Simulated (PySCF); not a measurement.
# One shape, several levels: C7H5ClO (benzoyl chloride)

Aim: a comparison of 6 runs (B3LYP/def2-SVP, BLYP/def2-SVP, PBE/def2-SVP, PBE0/def2-SVP, SVWN5/def2-SVP, TPSS/def2-SVP) of C7H5ClO (benzoyl chloride). 

The calculation is run with PySCF 2.14.0.

### 1 The structure to begin with

The species is C7H5ClO (14 atoms), meant as a singlet with charge 0. As SMILES, `O=C(Cl)c1ccccc1`. The shape is that of a PBE0-D4/def2-TZVP optimisation. This is one conformer, not always the lowest.

Bond lengths: O1–C2 1.185 Å, C2–Cl3 1.788 Å, C2–C4 1.476 Å, C4–C5 1.396 Å, C5–C6 1.382 Å, C6–C7 1.389 Å, C7–C8 1.387 Å, C4–C9 1.391 Å, C8–C9 1.384 Å, C5–H10 1.083 Å, C6–H11 1.083 Å, C7–H12 1.084 Å, C8–H13 1.083 Å, C9–H14 1.082 Å. Some angles: O1–C2–Cl3 119.1°, O1–C2–C4 125.8°, Cl3–C2–C4 115.2°, C2–C4–C5 116.5°, C2–C4–C9 123.6°, C5–C4–C9 119.9°, C4–C5–C6 120.0°, C5–C6–C7 119.9°, C6–C7–C8 120.2°, C7–C8–C9 120.1°.

### 2 A single-point energy at B3LYP/def2-SVP (run 1)

Contents of run.py:

```python
from pyscf import gto, dft

system = gto.Mole()
system.atom = '''
O      2.592380    -1.670910    -0.648330
C      1.662060    -1.615870     0.083470
Cl     1.488690    -2.852760     1.362780
C      0.594450    -0.596710     0.047160
C      0.703120     0.382530    -0.941460
C     -0.255940     1.371950    -1.041960
C     -1.327580     1.390890    -0.158600
C     -1.437990     0.418980     0.824820
C     -0.480150    -0.574970     0.930520
H      1.546650     0.348690    -1.619460
H     -0.169910     2.131290    -1.810050
H     -2.079840     2.167400    -0.237860
H     -2.274240     0.434590     1.513420
H     -0.561690    -1.335110     1.695560
'''
system.basis = 'def2-svp'
system.verbose = 3
system.spin = 0
system.max_memory = 1860
system.build()

mf = dft.RKS(system, xc='b3lyp')
mf.conv_tol = 1e-10
mf.grids.level = 5
mf.kernel()
if not mf.converged:
    mf = mf.newton().run(mf.mo_coeff, mf.mo_occ)

etot = mf.e_tot
print('E = %.10f Eh' % etot)
```

On the command line:

```console
$ OMP_NUM_THREADS=1 python run.py
```

Output:

```text
converged SCF energy = -804.806783591364
E = -804.8067835914 Eh
```

Wall time 61 s (1 thread of Intel Xeon at 2.70GHz, shared host); peak memory 1.1 GiB.

### 3 The energy at BLYP/def2-SVP (run 2)

Edit run.py of step 2 so:

```diff
@@ -2,4 +2,4 @@
 
-system = gto.Mole()
-system.atom = '''
+mol = gto.M(
+    atom='''
 O      2.592380    -1.670910    -0.648330
@@ -18,12 +18,11 @@
 H     -0.561690    -1.335110     1.695560
-'''
-system.basis = 'def2-svp'
-system.verbose = 3
-system.spin = 0
-system.max_memory = 1860
-system.build()
+''',
+    verbose=3,
+    max_memory=1860,
+    basis='def2-svp',
+)
 
-mf = dft.RKS(system, xc='b3lyp')
+mf = dft.RKS(mol, xc='blyp')
+mf.grids.level = 5
 mf.conv_tol = 1e-10
-mf.grids.level = 5
 mf.kernel()
@@ -32,3 +31,3 @@
 
-etot = mf.e_tot
-print('E = %.10f Eh' % etot)
+e_final = mf.e_tot
+print(f'total energy: {e_final:.8f} hartree')
```

On the command line:

```console
$ OMP_NUM_THREADS=1 python run.py
```

Output:

```text
converged SCF energy = -804.661830532667
total energy: -804.66183053 hartree
```

It took 98 s on 1 thread of Intel Xeon at 2.70GHz, shared host; peak memory 1.1 GiB.

Runs 3 to 5 aren't shown in full; the table further down has their settings and results.

### 4 A single-point energy at TPSS/def2-SVP (run 6)

Contents of run.py:

```python
# benzoyl chloride
from pyscf import gto, dft

mol = gto.M(
    atom=[
    ('O', (2.592380, -1.670910, -0.648330)),
    ('C', (1.662060, -1.615870, 0.083470)),
    ('Cl', (1.488690, -2.852760, 1.362780)),
    ('C', (0.594450, -0.596710, 0.047160)),
    ('C', (0.703120, 0.382530, -0.941460)),
    ('C', (-0.255940, 1.371950, -1.041960)),
    ('C', (-1.327580, 1.390890, -0.158600)),
    ('C', (-1.437990, 0.418980, 0.824820)),
    ('C', (-0.480150, -0.574970, 0.930520)),
    ('H', (1.546650, 0.348690, -1.619460)),
    ('H', (-0.169910, 2.131290, -1.810050)),
    ('H', (-2.079840, 2.167400, -0.237860)),
    ('H', (-2.274240, 0.434590, 1.513420)),
    ('H', (-0.561690, -1.335110, 1.695560)),
],
    charge=0,
    max_memory=1860,
    basis='def2-svp',
    verbose=3,
)

mf = dft.RKS(mol, xc='tpss')
mf.conv_tol = 1e-10
mf.grids.level = 5
mf.kernel()
if not mf.converged:
    mf = mf.newton().run(mf.mo_coeff, mf.mo_occ)

energy = mf.e_tot
print('E = %.10f Eh' % energy)
```

On the command line:

```console
$ OMP_NUM_THREADS=1 python run.py
```

Output:

```text
converged SCF energy = -804.880525251572
E = -804.8805252516 Eh
```

Wall time 2.6 min (1 thread of Intel Xeon at 2.70GHz, shared host); peak memory 1.2 GiB.

### 5 Overview of the runs

| run | level | energy (Eh) | dipole moment (D) | HOMO energy (eV) | LUMO energy (eV) | wall time |
| --- | --- | --- | --- | --- | --- | --- |
| 1 | B3LYP/def2-SVP | -804.806784 | 3.58 | -7.66 | -2.13 | 61 s |
| 2 | BLYP/def2-SVP | -804.661831 | 3.41 | -6.50 | -2.60 | 98 s |
| 3 | PBE/def2-SVP | -804.189242 | 3.47 | -6.73 | -2.84 | 91 s |
| 4 | PBE0/def2-SVP | -804.246850 | 3.67 | -7.96 | -2.03 | 71 s |
| 5 | SVWN5/def2-SVP | -800.325267 | 3.49 | -6.89 | -3.06 | 47 s |
| 6 | TPSS/def2-SVP | -804.880525 | 3.62 | -6.85 | -2.74 | 2.6 min |

### 6 What came out

```
            quantity          value
 run 6: total energy  -804.88053 Eh
run 6: dipole moment         3.62 D
  run 6: HOMO energy       -6.85 eV
  run 6: LUMO energy       -2.74 eV
run 6: HOMO–LUMO gap        4.11 eV
```

The dipole moment (its size) runs from 3.41 D (BLYP/def2-SVP) to 3.67 D (PBE0/def2-SVP). The HOMO–LUMO gap runs from 3.83 eV (SVWN5/def2-SVP) to 5.92 eV (PBE0/def2-SVP). Totals of different functionals can't be ranked against each other. All runs together took 8.7 min, the longest 2.6 min.
